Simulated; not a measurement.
# CH6GeOSi: rigid scan of one bond length, by script

How does the energy of CH6GeOSi change as one bond is stretched? The task is a rigid scan of one bond length, for CH6GeOSi.

Program: an electronic-structure code through its Python package. Level of theory: r2SCAN+D4/def2-SVP. These are calculated values, not measurements.

## (1) The system

Bond lengths: O1–Ge2 1.737 Å, Ge2–C3 1.913 Å, Ge2–Si4 2.373 Å, C3–Si4 1.759 Å, O1–H5 0.998 Å, Ge2–H6 1.563 Å, C3–H7 1.097 Å, C3–H8 1.176 Å, Si4–H9 1.495 Å, Si4–H10 1.500 Å. Angles (14 of 19 angles, heavy atoms first): O1–Ge2–C3 106.8°, O1–Ge2–Si4 114.3°, C3–Ge2–Si4 47.0°, Ge2–C3–Si4 80.4°, Ge2–Si4–C3 52.6°, O1–Ge2–H6 118.1°, C3–Ge2–H6 107.8°, Si4–Ge2–H6 126.9°, Ge2–O1–H5 108.5°, Ge2–C3–H7 116.6°, Ge2–C3–H8 113.6°, Si4–C3–H7 116.9°, Si4–C3–H8 112.5°, Ge2–Si4–H9 110.3°.

The script holds or builds the structure itself.

## (2) Script

The input, ch6geosi.py:

```python
'''Stretching a bond of CH6GeOSi, the rest held rigid.'''

from dataclasses import dataclass

import dft
import matplotlib.pyplot as plt
import numpy as np


@dataclass
class Settings:
    basis_set: str = 'def2-SVP'
    xc: str = 'r2SCAN'
    dispersion: str = 'd4'


settings = Settings()

geometry = (
    dft.Crystal.molecule()
    .atom('O', (-1.3716, 1.5219, -0.891))
    .atom('Ge', (-0.4382, 0.9415, 0.4534))
    .atom('C', (1.0232, -0.0544, -0.2766))
    .atom('Si', (0.0595, -1.3776, 0.3684))
    .atom('H', (-1.9839, 0.7931, -1.1899))
    .atom('H', (0.1501, 1.9927, 1.45))
    .atom('H', (1.1479, -0.0158, -1.3655))
    .atom('H', (2.0323, 0.0932, 0.3081))
    .atom('H', (0.338, -1.8983, 1.7419))
    .atom('H', (-0.8743, -2.0474, -0.5959))
)

symbols = [site.symbol for site in geometry.cartesian_sites]
start = np.array([site.position_ang for site in geometry.cartesian_sites])
axis = (start[6] - start[2]) / np.linalg.norm(start[6] - start[2])
moving = [6]
lengths, energies = [0.965, 1.009, 1.053, 1.097, 1.141, 1.184, 1.228, 1.294], []
for length in lengths:
    xyz = start.copy()
    xyz[moving] += (length - np.linalg.norm(start[6] - start[2])) * axis
    point = dft.Crystal.molecule()
    for symbol, place in zip(symbols, xyz):
        point = point.atom(symbol, place.tolist())
    calculation = point.calculation()
    calculation = calculation.basis(gaussian=settings.basis_set).functional(settings.xc, dispersion=settings.dispersion)
    r = calculation.run(threads=1).report
    energies.append(r['free_energy_ev'])
    print(f'r = {length:6.3f} A  E = {energies[-1]:.5f} eV  <S^2> = {abs(r["mean_field"]["state"]["spin_squared"]):.3f}')

# quartic fit about the minimum
fit = np.polynomial.Polynomial.fit(lengths, np.array(energies) - min(energies), 4).convert()
roots = [r.real for r in fit.deriv().roots() if abs(r.imag) < 1e-9 and fit.deriv(2)(r.real) > 0]
r_e = min(roots, key=lambda r: abs(r - lengths[int(np.argmin(energies))]))
print(f'minimum of the fit at {r_e:.4f} A, force constant {fit.deriv(2)(r_e):.2f} eV/A^2')
plt.figure(figsize=(4.5, 3))
plt.plot(lengths, np.array(energies) - min(energies), 'o-')
plt.xlabel('bond length (A)')
plt.ylabel('E - E(min) (eV)')
plt.tight_layout()
plt.savefig('scan.png', dpi=100)
```

## (3) Launch

Run with:

```bash
> python ch6geosi.py
```

Output:

```text
r =  0.965 A  E = -67561.29709 eV  <S^2> = 0.000
r =  1.009 A  E = -67561.53102 eV  <S^2> = 0.000
r =  1.053 A  E = -67561.65593 eV  <S^2> = 0.000
r =  1.097 A  E = -67561.69560 eV  <S^2> = 0.000
r =  1.141 A  E = -67561.66910 eV  <S^2> = 0.000
r =  1.184 A  E = -67561.59389 eV  <S^2> = 0.000
r =  1.228 A  E = -67561.47849 eV  <S^2> = 0.000
r =  1.294 A  E = -67561.25334 eV  <S^2> = 0.000
minimum of the fit at 1.0993 A, force constant 33.73 eV/A^2
```

Wall time 64 s (1 thread of Arm Neoverse V1, shared host); peak memory 0.27 GiB.

Lines on the test bed's own set-up are left out of the output.

## (4) The engine's runs

One row for each of the 8 runs:

| run | distance (Å) | energy from run 4 (eV) | SCF cycles | CPU time (s) |
| --- | --- | --- | --- | --- |
| 1 | 0.96 | 0.3985 | 19 | 7.2 |
| 2 | 1.01 | 0.1646 | 19 | 7.3 |
| 3 | 1.05 | 0.0397 | 19 | 8.1 |
| 4 | 1.10 | 0.0000 | 19 | 7.5 |
| 5 | 1.14 | 0.0265 | 19 | 7.5 |
| 6 | 1.18 | 0.1017 | 19 | 8.1 |
| 7 | 1.23 | 0.2171 | 19 | 8.2 |
| 8 | 1.29 | 0.4423 | 19 | 7.3 |

## (5) Results

| quantity | value |
| --- | --- |
| bond length at the fit's minimum | 1.0993 Å |
| runs compared | 8 |
| range of energy | 0.442 eV |
| lowest point, distance (Å) | 1.10 |

What this shows: The lowest point, at 1.10, lies inside the range. The ends stand 0.399 and 0.442 eV above it. Caveats:
- The rest of the molecule is held rigid at a force-field or estimated start geometry, and the basis set is modest; single-reference methods fail as a bond breaks.
- The orbitals are restricted, so S² is zero by construction.
